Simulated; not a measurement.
# Sr4Yb3EuSe8: the cost of one run

All numbers below are computed with an electronic-structure code (DFT PBE+U (U_eff = 3 eV on Eu 4f, 6 eV on Yb 4f), scalar-relativistic, plane waves, PAW).

1 further run of the same task is left out (set aside as unsound or not needed). Runs told in other sessions of the task aren't counted.

## Step 1: The system as given

The cell holds 16 atoms (EuSe8Sr4Yb3): a = 8.713 Å, b = 8.713 Å, c = 8.713 Å, α = 59.99°, β = 59.99°, γ = 59.99°.

Structure file:

```xyz
16
Lattice="-4.3556 2.5147 -7.1150 4.3556 2.5147 -7.1150 0.0000 -5.0294 -7.1150" Properties=species:S:1:pos:R:3 pbc="T T T"
Yb    2.1646    1.2928  -14.1730
Yb   -2.1910    1.2727  -14.2350
Eu   -0.0148   -2.5124  -14.2484
Yb    0.0050    0.0021  -21.3678
Se   -2.1713   -1.2795  -12.5042
Se    2.2038   -1.2501  -12.4776
Se   -0.0130    2.5033  -12.4601
Se    0.0334    0.0076   -5.3902
Se    2.1743    1.2590   -8.8835
Se   -2.1798    1.2480   -8.8748
Se   -0.0210   -2.5310   -8.8885
Se    0.0144   -0.0022  -16.0122
Sr    2.1634    1.2598   -3.5328
Sr   -2.2010    1.2539   -3.5716
Sr    0.0024   -2.5292   -3.5516
Sr   -0.0012    0.0091  -10.7029
```

The host was relaxed before at PBE+U (U_eff = 3 eV on Eu 4f): a = 4.418 Å, b = 4.418 Å, c = 21.640 Å, α = 90.00°, β = 90.00°, γ = 120.00° (conventional cell), 30.480 Å³/atom.

Earlier runs gave the end members, each relaxed in this structure and run in this supercell:

```tsv
all sites taken by	free energy (eV)	volume (Å³/atom)	gap on the mesh (eV)
Eu	-93027.724	30.480	0.65
Yb	-113140.567	28.813	1.58
```

## Step 2: 1 Eu, 3 Yb, cell and atoms relaxed

The input, input.yaml:

```yaml
crystal:
  lattice:
    - [-4.355597811, 2.5147055687, -7.11499162]
    - [4.355597811, 2.5147055687, -7.11499162]
    - [0.0, -5.0294111373, -7.11499162]
  atoms:
    - { symbol: Yb, position: [0.501200805, 0.9981590722, 0.4926267481] }
    - { symbol: Yb, position: [1.0027742613, 0.4997355833, 0.4982020843] }
    - { symbol: Eu, position: [0.5027189375, 0.4993095406, 1.0005652674], spin: 7.0 }
    - { symbol: Yb, position: [1.0006388731, 1.0017797938, 1.0007924877] }
    - { symbol: Se, position: [0.7502625769, 0.2517622266, 0.7554203951] }
    - { symbol: Se, position: [0.2487297284, 0.7547000753, 0.7502775025] }
    - { symbol: Se, position: [0.751152023, 0.7481675466, 0.2519329808] }
    - { symbol: Se, position: [0.2492012681, 0.2568677544, 0.2515206448] }
    - { symbol: Se, position: [0.250036085, 0.7492269394, 0.2492954922] }
    - { symbol: Se, position: [0.7487229743, 0.2482618746, 0.2503510061] }
    - { symbol: Se, position: [0.2510811742, 0.2462696423, 0.7519163416] }
    - { symbol: Se, position: [0.7483653464, 0.7516651245, 0.7504514355] }
    - { symbol: Sr, position: [0.0006623189, 0.4973467978, -0.0014747267] }
    - { symbol: Sr, position: [0.5030962448, -0.0022319872, 0.0011134684] }
    - { symbol: Sr, position: [-0.0015124295, -0.0009654981, 0.5016469142] }
    - { symbol: Sr, position: [0.5021690555, 0.5018874657, 0.5002172174] }
basis:
  ecutwfc: 420
kpoints:
  mp_grid: { grid: [3, 3, 3] }
hamiltonian:
  xc: pbe
  hubbard:
    sites:
      - { species: Eu, l: f, u_eff: 3.0 }
      - { species: Yb, l: f, u_eff: 6.0 }
scf:
  occupations: { method: gaussian, width: 0.02 }
  lower_state_search: "off"
output:
  forces: true
  stress: true
  eigenvalues: true
  populations: true
  hubbard: { sites: [{ species: Eu, l: f }, { species: Yb, l: f }] }
  write_density: true
  write_potential: true
  elf: true
  volumetric_format: npy
magnetization:
  spin_polarized: true
relax:
  adjacent_minimum: "off"
  f_tol: 0.03
  max_steps: 45
  cell: { stress_tol: 0.2 }
```

On the command line:

```console
$ dft run input.yaml --threads 8 --pin off --max-ram 14336MiB --backend cpu --events-out ev --progress --plain --runs-dir out
```

**Question.** How long does this run take on 8 threads of Arm Neoverse V1, shared host, and how much memory does it need?

About 6.5 min, with a peak of 4.2 GiB.
